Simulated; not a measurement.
# MgTe6Pd (element-swapped structure): how the settings move a single-point run, part 2 of 3

Aim: see which settings change the result for MgTe6Pd (element-swapped structure), by how much, and at what cost.

Reference level DFT PBE, plane waves, PAW, scalar-relativistic, no spin polarisation. The steps go on from the part before.

## 5. Changed: starting moments, spin_polarized true, pseudopotentials.kind nc, pseudopotentials.accuracy standard

Contents of input.yaml:

```yaml
crystal:
  lattice:
    - [3.310251, 5.733515, 0.0]
    - [-3.310251, 5.733515, 0.0]
    - [0.0, -3.822343, 5.973515]
  atoms:
    - { symbol: Te, position: [0.244, 0.624, 0.775], spin: 0.2 }
    - { symbol: Te, position: [0.907, 0.244, 0.775], spin: 0.2 }
    - { symbol: Te, position: [0.624, 0.907, 0.775], spin: 0.2 }
    - { symbol: Te, position: [0.756, 0.376, 0.225], spin: 0.2 }
    - { symbol: Te, position: [0.093, 0.756, 0.225], spin: 0.2 }
    - { symbol: Te, position: [0.376, 0.093, 0.225], spin: 0.2 }
    - { symbol: Mg, position: [0.5, 0.5, 0.5], spin: 0.2 }
    - { symbol: Pd, position: [0.0, 0.0, 0.0], spin: 0.2 }
  symmetry: { tolerance: 0.0003 }
kpoints:
  mp_grid: { grid: [4, 4, 4], shift: [0, 0, 0] }
magnetization:
  spin_polarized: true
scf:
  occupations: { method: fermi_dirac }
hamiltonian:
  pseudopotentials: { kind: nc, accuracy: standard }
  xc: pbe
basis:
  ecutwfc: 420
output:
  forces: true
  stress: true
  eigenvalues: true
  write_density: true
  write_potential: true
  elf: true
  volumetric_format: npy
```

The run is started by

```
> dft run input.yaml --threads 1 --pin off --max-ram 2560MiB --backend cpu --events-out ev --progress --plain --runs-dir out
```

Log:

```text
Warning: crystal.lattice misses the space group found at crystal.symmetry.tolerance 3.0e-4 in a digit that the deck types, which is why this is a warning: making the lattice exact moves one of its numbers by a whole unit of that number's last typed decimal, or more. The operation that it misses by the most changes a squared length by the fraction 2.39e-6. The run uses the lattice that is a stretch of the typed one, with no rotation, onto the one that keeps every operation to a double's rounding (on a very oblique basis the stretch itself rounds by more); the deck's lattice vector that moved farthest moved by 4.57e-6 Å. To run the lattice as typed, set crystal.symmetry.tolerance under 2.39e-6, the least fraction by which an operation that the lattice misses changes a squared length (the same key also sets how far an atom may lie from its image, so lowering it can lose operations that the atoms keep only within it), or set crystal.symmetry.detect: false (a key that needs symmetry detection or time reversal refuses this as the deck is read). crystal.lattice made exact, in Å and degrees: [[3.3102487143271673, 5.733518958904207, -1.5997060712608427e-7], [-3.3102487143271673, 5.733518958904207, -1.5997060712608427e-7], [0.0, -3.82234580593608, 5.973515106647079]]. Pasted over the deck's crystal.lattice, beside positions in fractional coordinates, it runs the same cell (given as lengths and angles, that cell in the form's own orientation, a rigid turn of the misfit's size from the one run here, for which a checkpoint.post_process_only pass over this run's state can be refused: where this run relaxes nothing, give such a pass this deck's own crystal.lattice, as typed; behind a relaxation, as crystal.lattice, the state's own cell, identity.cell in its checkpoint.json), and a matrix so pasted ends this notice, except on a very skew basis of the lattice, where the rounding of the pasted numbers themselves can read as a misfit: the cell is then moved again, and that move is told again. The lattice as run is in this notice's lattice.as_run_ang field (Run.prep()["deck_notices"] in Python, the deck_notice line of an events file, deck_notices of dft run --dry-run=json, or deck_notices in record.json in the deck's checkpoint.write directory).
Warning: basis.ecutwfc = 420 eV is below the records' recommended 1142.878222 eV, and the density's cutoff is lower with it unless basis.ecutrho_ratio is high enough to keep the records' density cutoff: compare with a run at a higher cutoff
Warning: RAYON_NUM_THREADS=1 ignored (pool sized by the plan → 1); use --threads N
Engine: dft, aarch64-unknown-linux-gnu
Pseudopotentials: kind: nc
Pseudopotential: Te, nc, valence charge 16, recommended cutoff 1120 eV (normal), Te.nc.paw (PseudoDojo's, or run here from an input of PseudoDojo's; its table is named by hamiltonian.pseudopotentials.accuracy)
Pseudopotential: Mg, nc, valence charge 10, recommended cutoff 1142.878222 eV (normal), Mg.nc.paw (PseudoDojo's, or run here from an input of PseudoDojo's; its table is named by hamiltonian.pseudopotentials.accuracy)
Pseudopotential: Pd, nc, valence charge 18, recommended cutoff 1115.666836 eV (normal), Pd.nc.paw (PseudoDojo's, or run here from an input of PseudoDojo's; its table is named by hamiltonian.pseudopotentials.accuracy)
Functional definition: PBE
  parameter kappa = 0.804
  parameter beta = 0.06672455060314922
  exchange = pbe_x(kappa = kappa, mu = beta*pi^2/3)
  correlation = pbe_c(beta = beta)
Crystal: 8 atoms, lattice volume = 226.747 Å³
Basis set: ecut = 420 eV, 4399 PW (Γ), exchange–correlation on 90×90×96 points (8 copies of the dense FFT grid, shifted against one another)
Bands: 76, of which v1, the nominal top of the filled ones, is band 62 counted from 1 (61 counted from 0)
Symmetry: 6 space group operations
Space group: R-3 (ITA 148), of the structure as read, at distance tolerance 1.8e-3 Å
Magnetic group: BNS 148.17 (UNI 1247), of the structure as read, at distance tolerance 1.8e-3 Å
k-points: 14 of 64
Non-local potential: Te, projectors of the file, l = 0: 3, l = 1: 2, l = 2: 2, l = 3: 2
Non-local potential: Mg, projectors of the file, l = 0: 2, l = 1: 2
Non-local potential: Pd, projectors of the file, l = 0: 2, l = 1: 2, l = 2: 2
Initial density: superposition of atomic densities (chi_scale 0.1, normalization cell, long waves kept (reshape's long-wave potential 0.02 eV rms))
Starting moments: Σ|m| = 1.6 μB on 8 of 8 sites
Initial wavefunctions: pseudopotential atomic-orbital guess
Functional: x = pbe(κ = 0.804, μ = 0.2195149727645171), c = pbe(β = 0.06672455060314922)
SCF iter   1: F=—  HF=-21969.160675 eV  |F-HF|=—  |Δ(HF+E_count)|=         —  Δρ=2.31e-1 (↑2.31e-1 ↓2.19e-1)  dr2=2.97e2  dr2_m=2.43e-1  M=0.153 μB ∫|m|=0.164 μB  β_m=0.30  ethr=3.10e-3  ⟨swp⟩=7.6  Hψ=11329  notcnv=0  defer=41
preconditioner: auto → Kerker (q_TF=auto, 2.467 Å⁻¹)  [metal: Δε(μ)=0.033 eV  Ē_g=9.452 eV  σ=0.100 eV  W_gap=0.08  n_scr=58 (ndim 8)  ℏωp=17.1 eV  f_vac=0.025  D(μ)=3.44/eV (n_scr^D=14)]
spin=Collinear: Kerker preconditioning applied to the charge; magnetization (m = ρ↑ − ρ↓) channel mixes plain (no charge-response kernel on spin).
SCF iter   2: F=—  HF=-21928.806280 eV  |F-HF|=—  |Δ(HF+E_count)|=    4.04e1  Δρ=1.42e-1 (↑1.42e-1 ↓1.35e-1)  dr2=4.54e1  dr2_m=1.26e-1  M=0.188 μB ∫|m|=0.191 μB  β_m=0.30  ethr=3.10e-3  ⟨swp⟩=4.0  Hψ=5569  notcnv=0  defer=124
SCF iter   3: F=—  HF=-21915.907921 eV  |F-HF|=—  |Δ(HF+E_count)|=    1.29e1  Δρ=9.72e-2 (↑9.72e-2 ↓9.22e-2)  dr2=2.15e1  dr2_m=6.36e-2  M=0.155 μB ∫|m|=0.157 μB  β_m=0.30  ethr=3.10e-3  ⟨swp⟩=2.9  Hψ=4658  notcnv=0  defer=70
SCF iter   4: F=—  HF=-21904.021173 eV  |F-HF|=—  |Δ(HF+E_count)|=    1.19e1  Δρ=1.12e-2 (↑1.04e-2 ↓1.12e-2)  dr2=4.43e-1  dr2_m=2.90e-2  M=0.130 μB ∫|m|=0.132 μB  β_m=0.30  ethr=3.10e-3  ⟨swp⟩=3.0  Hψ=5962  notcnv=0  defer=70
SCF iter   5: F=—  HF=-21903.945780 eV  |F-HF|=—  |Δ(HF+E_count)|=   7.54e-2  Δρ=8.16e-3 (↑6.89e-3 ↓8.16e-3)  dr2=1.86e-1  dr2_m=1.47e-2  M=0.108 μB ∫|m|=0.110 μB  β_m=0.30  ethr=3.57e-4  ⟨swp⟩=1.5  Hψ=2495  notcnv=0  defer=70
SCF iter   6: F=—  HF=-21903.914288 eV  |F-HF|=—  |Δ(HF+E_count)|=   3.15e-2  Δρ=3.71e-3 (↑2.69e-3 ↓3.71e-3)  dr2=5.85e-2  dr2_m=7.63e-3  M=0.090 μB ∫|m|=0.091 μB  β_m=0.30  ethr=1.50e-4  ⟨swp⟩=2.3  Hψ=3554  notcnv=0  defer=70
SCF iter   7: F=—  HF=-21903.903321 eV  |F-HF|=—  |Δ(HF+E_count)|=   1.10e-2  Δρ=2.27e-3 (↑2.27e-3 ↓1.12e-3)  dr2=1.12e-2  dr2_m=3.93e-3  M=0.076 μB ∫|m|=0.077 μB  β_m=0.30  ethr=4.72e-5  ⟨swp⟩=2.0  Hψ=3720  notcnv=0  defer=70
Mixer restart at iter 7: flushing history
spin-set hold released at iteration 7 (site moments contracting): the magnetisation degrees of freedom join the quasi-Newton model from the next iteration; the mixer history was flushed
SCF iter   8: F=—  HF=-21903.903015 eV  |F-HF|=—  |Δ(HF+E_count)|=   3.06e-4  Δρ=1.58e-3 (↑1.58e-3 ↓8.38e-4)  dr2=5.93e-3  dr2_m=2.04e-3  M=0.064 μB ∫|m|=0.065 μB  β_m=0.65  ethr=9.00e-6  ⟨swp⟩=1.0  Hψ=2301  notcnv=0  defer=70
SCF iter   9: F=—  HF=-21903.902964 eV  |F-HF|=—  |Δ(HF+E_count)|=   5.07e-5  Δρ=2.45e-4 (↑2.45e-4 ↓1.68e-4)  dr2=9.75e-4  dr2_m=2.72e-5  M=0.026 μB ∫|m|=0.028 μB  β_m=0.71  ethr=4.79e-6  ⟨swp⟩=2.2  Hψ=3457  notcnv=0  defer=70
SCF iter  10: F=—  HF=-21903.903009 eV  |F-HF|=—  |Δ(HF+E_count)|=   4.53e-5  Δρ=1.43e-4 (↑1.43e-4 ↓9.05e-5)  dr2=1.59e-4  dr2_m=1.21e-5  M=0.011 μB ∫|m|=0.012 μB  β_m=0.86  ethr=7.87e-7  ⟨swp⟩=2.0  Hψ=3084  notcnv=0  defer=70
SCF iter  11: F=—  HF=-21903.903047 eV  |F-HF|=—  |Δ(HF+E_count)|=   3.72e-5  Δρ=2.28e-5 (↑2.28e-5 ↓2.21e-5)  dr2=1.05e-5  dr2_m=1.86e-7  M=0.001 μB ∫|m|=0.001 μB  β_m=0.93  ethr=1.29e-7  ⟨swp⟩=2.2  Hψ=3408  notcnv=0  defer=70
SCF iter  12: F=—  HF=-21903.899311 eV  |F-HF|=—  |Δ(HF+E_count)|=   3.74e-3  Δρ=2.03e-5 (↑2.03e-5 ↓2.03e-5)  dr2=6.19e-6  dr2_m=1.52e-8  M=-0.000 μB ∫|m|=0.000 μB  β_m=0.96  ethr=8.44e-9  ⟨swp⟩=3.0  Hψ=5097  notcnv=0  defer=70
SCF iter  13: F=—  HF=-21903.899315 eV  |F-HF|=—  |Δ(HF+E_count)|=   4.16e-6  Δρ=8.36e-6 (↑8.33e-6 ↓8.36e-6)  dr2=1.37e-6  dr2_m=1.14e-8  M=-0.000 μB ∫|m|=0.000 μB  β_m=0.98  ethr=4.99e-9  ⟨swp⟩=2.0  Hψ=2650  notcnv=0  defer=70
SCF iter  14: F=—  HF=-21903.899316 eV  |F-HF|=—  |Δ(HF+E_count)|=   4.67e-7  Δρ=2.20e-6 (↑2.08e-6 ↓2.20e-6)  dr2=7.20e-8  dr2_m=5.60e-10  M=-0.000 μB ∫|m|=0.000 μB  β_m=0.99  ethr=8.06e-11  ⟨swp⟩=18.6  Hψ=20841  notcnv=0
SCF iter  15: F=-21903.899316 eV  HF=-21903.899316 eV  |F-HF|=3.07e-9  |Δ(HF+E_count)|=   3.44e-8  Δρ=9.35e-7 (↑9.35e-7 ↓8.12e-7)  dr2=1.15e-8  dr2_m=1.08e-10  M=-0.000 μB ∫|m|=0.000 μB  ethr=5.81e-11  ⟨swp⟩=8.0  Hψ=13245  notcnv=0
WARN: the starting moments were not kept: the SCF closed with an absolute magnetisation of 4.1e-5 μB, where they sum to 1.6 μB in size (8 sites). That is at most 0.1 of that sum. Measured as dr2_m measures the in/out step, that magnetisation stands 4.9e-11 eV from none, at or under the dr2_threshold of 1.0e-7 eV: it is no larger than a step whose dr2_m would equal this threshold. The system may hold no moment; this SCF shows only that its start led to no more than that. To try another start: raise the starting moments (crystal.atoms[].spin, magnetization.per_species, magnetization.initial_magnetization, or on a non-collinear deck that types none of these the spinor_matrix: blocks that start its atoms; where the total moment is fixed, keep their sum and leave initial_magnetization as it is; typed ones take the place of any that the run laid by itself, positive ones on a crystal's lanthanoids without a Hubbard term where scf.initial_density.shell_occupations: [] is typed) or, if the notice of its spin-set hold's release reads "site moments contracting" or "site moments show no strong build", lengthen the hold (scf.mixing.spin_hold: { on: { confirm: 4 } }). Each may lead to a state that holds a moment. A second SCF, from the converged charge density, with the starting moments and any scf.initial_density.shell_occupations laid on it anew, would have followed, and was not run: the deck does not ask for one (magnetization.retry_lost_moments is false, the default). To let it run, set magnetization.retry_lost_moments: true and run the deck again, where that key's refused combinations let it; where memory then withholds it, that run's warning says so.
SCF 1 converged in 15 iterations: F = -21903.899316 eV  dr2 = 1.15e-8
SCF converged after 15 iterations
Magnetization: -0.0000 μB (62.0000 up, 62.0000 down)
Absolute magnetization: 0.0000 μB (∫|ρ↑−ρ↓|)
Spin contamination: 0.0000 ħ² per cell (⟨S²⟩ above its minimum at these occupations)
Per-site moments (μB) at R_I (Å): [(-2.6081947185343147e-6, 1.0128747944278393), (-2.608194718356604e-6, 1.0128747944278391), (-2.6081947184532333e-6, 1.0128747944278396), (-2.608194718386103e-6, 1.0128747944278396), (-2.60819471815239e-6, 1.0128747944278396), (-2.6081947183394785e-6, 1.0128747944278398), (-5.475514197657401e-7, 1.1334048913876047), (-1.8186773158370498e-6, 1.0128747944278391)]
Free energy (F): -21903.899316 eV
Harris-Foulkes:  -21903.899316 eV  (|F-HF|=3.07e-9)
Internal energy: -21903.645283 eV  (E = F + TS)
E sigma→0 (E₀):  -21903.772299 eV
Entropy (-TS):   -0.254033 eV (-31.754 meV/atom)
Fermi energy:    9.978348 eV
--- Per-component energies (eV) ---
  E_band       = -2121.422348
  E_kinetic    = 10347.826610
  E_local      = -17563.158161  (includes V_loc(G=0)·N_el)
  E_nonlocal   = -4192.818311
  E_hartree    = 6190.749668
  E_xc         = -4665.852867
  E_vxc        = -3094.770327  (∫ρ·V_xc dr)
  E_ewald      = -12020.392222
  E_smearing   = -0.254033  (= −TS)
  E_closure    = -0.000000  (closes the sum)
  Σ components = -21903.899316   (vs F -21903.899316, Δ=0.00e0)
--- Forces (eV/Å), atoms counted from 1 ---
  atom   1  Te     1.93227423    -0.80991107    -0.96247159
  atom   2  Te    -0.26473358     2.07835407    -0.96247167
  atom   3  Te    -1.66754065    -1.26844308    -0.96247158
  atom   4  Te    -1.93227423     0.80991107     0.96247159
  atom   5  Te     0.26473358    -2.07835407     0.96247167
  atom   6  Te     1.66754065     1.26844308     0.96247158
  atom   7  Mg     0.00000000     0.00000000     0.00000000
  atom   8  Pd     0.00000000     0.00000000     0.00000000
  max |Σ_I F_I| component: 4.44e-16 eV/Å
--- Stress (GPa, compression-positive) ---
        8.413726       0.000000       0.000000
       -0.000000       8.413726      -0.000000
        0.000000      -0.000000       7.622525
  P = ⅓ Tr σ = 8.1500 GPa (81.500 kbar)
--- Band table (eV; the first three rows and the last of 28) ---
  k-point 0 ↑: bands = ["-77.7471", "-76.0960", "-45.0423", "-45.0423", "-44.9805", "-32.3875", "-32.3875", "-32.3189", "-26.5617", "-26.5047", "-26.5047", "-26.4709", "-26.4648", "-26.4648", "-26.3866", "-26.3024", "-26.3024", "-26.2881", "-26.2523", "-26.2523", "-26.0455", "-26.0455", "-26.0131", "-26.0131", "-25.9386", "-25.9258", "-25.9258", "-25.8675", "-25.8675", "-25.8605", "-25.8534", "-25.7572", "-25.6762", "-25.6762", "-25.6451", "-25.6451", "-25.5964", "-25.5698", "-3.3745", "-1.2491", "-1.2491", "-1.2225", "-1.2201", "-1.2201", "3.5317", "4.3293", "4.3293", "4.5130", "4.5919", "4.5919", "5.6503", "5.6503", "6.4121", "7.1938", "7.3446", "7.6796", "7.6796", "7.9276", "9.7072", "9.7072", "10.3407", "10.3407", "10.8370", "10.8370", "11.0673", "11.9269", "11.9269", "14.1619", "15.1203", "16.1654", "16.2011", "16.2011", "16.6690", "17.2669", "17.2669", "18.2933"]
  k-point 1 ↑: bands = ["-77.7822", "-76.1123", "-45.0438", "-45.0438", "-44.9863", "-32.6292", "-32.4661", "-32.4661", "-26.6910", "-26.6910", "-26.6402", "-26.5688", "-26.5688", "-26.5200", "-26.4831", "-26.4104", "-26.4104", "-26.3959", "-26.3266", "-26.3011", "-26.3011", "-26.2009", "-26.1726", "-26.1726", "-26.1572", "-26.1258", "-26.1258", "-26.0710", "-26.0710", "-25.9981", "-25.9981", "-25.9497", "-25.8888", "-25.8868", "-25.8868", "-25.8401", "-25.8401", "-25.7642", "-3.2249", "-1.5810", "-1.2764", "-1.2764", "-1.2060", "-1.2060", "4.1093", "4.2773", "4.2773", "4.4946", "4.5265", "4.5265", "5.9147", "6.0084", "6.0084", "7.1944", "7.7028", "7.9163", "7.9163", "8.4113", "8.8841", "8.8841", "9.9003", "10.3886", "10.3886", "10.7227", "10.7227", "11.8290", "11.8290", "13.8074", "15.1953", "16.2818", "16.3338", "16.3338", "16.8378", "17.9608", "17.9608", "18.1693"]
  k-point 2 ↑: bands = ["-77.7591", "-76.1009", "-45.0419", "-45.0419", "-44.9825", "-32.4766", "-32.3880", "-32.3880", "-26.5105", "-26.5105", "-26.4546", "-26.4538", "-26.3717", "-26.3717", "-26.2849", "-26.2731", "-26.2731", "-26.2146", "-26.1943", "-26.1943", "-26.1705", "-26.1705", "-26.1186", "-26.0675", "-26.0675", "-26.0142", "-26.0142", "-25.9886", "-25.9284", "-25.8868", "-25.8605", "-25.8605", "-25.8526", "-25.8526", "-25.8398", "-25.7202", "-25.7202", "-25.6654", "-3.0037", "-1.9795", "-1.2906", "-1.2906", "-1.2006", "-1.2006", "4.1780", "4.1780", "4.5486", "4.6177", "4.6177", "5.0113", "5.2740", "6.3532", "6.3532", "7.5923", "7.9565", "7.9565", "8.2328", "8.3004", "8.7339", "8.7339", "8.8718", "9.9173", "9.9173", "10.5746", "10.5746", "11.7118", "11.7118", "13.6628", "14.8757", "16.0038", "16.6314", "17.3769", "17.3769", "17.7171", "18.5225", "18.5225"]
  k-point 13 ↓: bands = ["-77.7958", "-76.1182", "-45.0481", "-45.0465", "-44.9838", "-32.6476", "-32.5796", "-32.4771", "-26.9102", "-26.8838", "-26.8102", "-26.7642", "-26.6627", "-26.6434", "-26.5801", "-26.5617", "-26.5212", "-26.4864", "-26.4458", "-26.4117", "-26.3996", "-26.3602", "-26.3104", "-26.2661", "-26.2276", "-26.1745", "-26.1369", "-26.1090", "-26.0764", "-26.0483", "-25.9974", "-25.9610", "-25.8891", "-25.8706", "-25.8091", "-25.7577", "-25.7022", "-25.6615", "-2.8601", "-1.9221", "-1.6114", "-1.3117", "-1.2489", "-1.0591", "3.8840", "4.1187", "4.3090", "4.4207", "4.5948", "5.0068", "5.6323", "6.2322", "6.5202", "7.2187", "7.6376", "8.2946", "8.4748", "8.8191", "8.9490", "9.1332", "9.3905", "9.8514", "10.1602", "10.4537", "10.6841", "11.6165", "11.9984", "14.0324", "15.0179", "15.3753", "15.8230", "16.0787", "16.5738", "16.6840", "17.1323", "17.4065"]
```

It took 64 s on 1 thread of Arm Neoverse V1, shared host; peak memory 0.63 GiB.

Total energies don't compare across a change of potentials; the pressure goes from 11.1 to 8.1 GPa and the largest force goes from 2.77 to 2.31 eV/Å. The spin polarisation changed too. The cutoff is far under what these potentials recommend, so these values carry a basis error that can be large.

(Continued in part 3 of 3.)
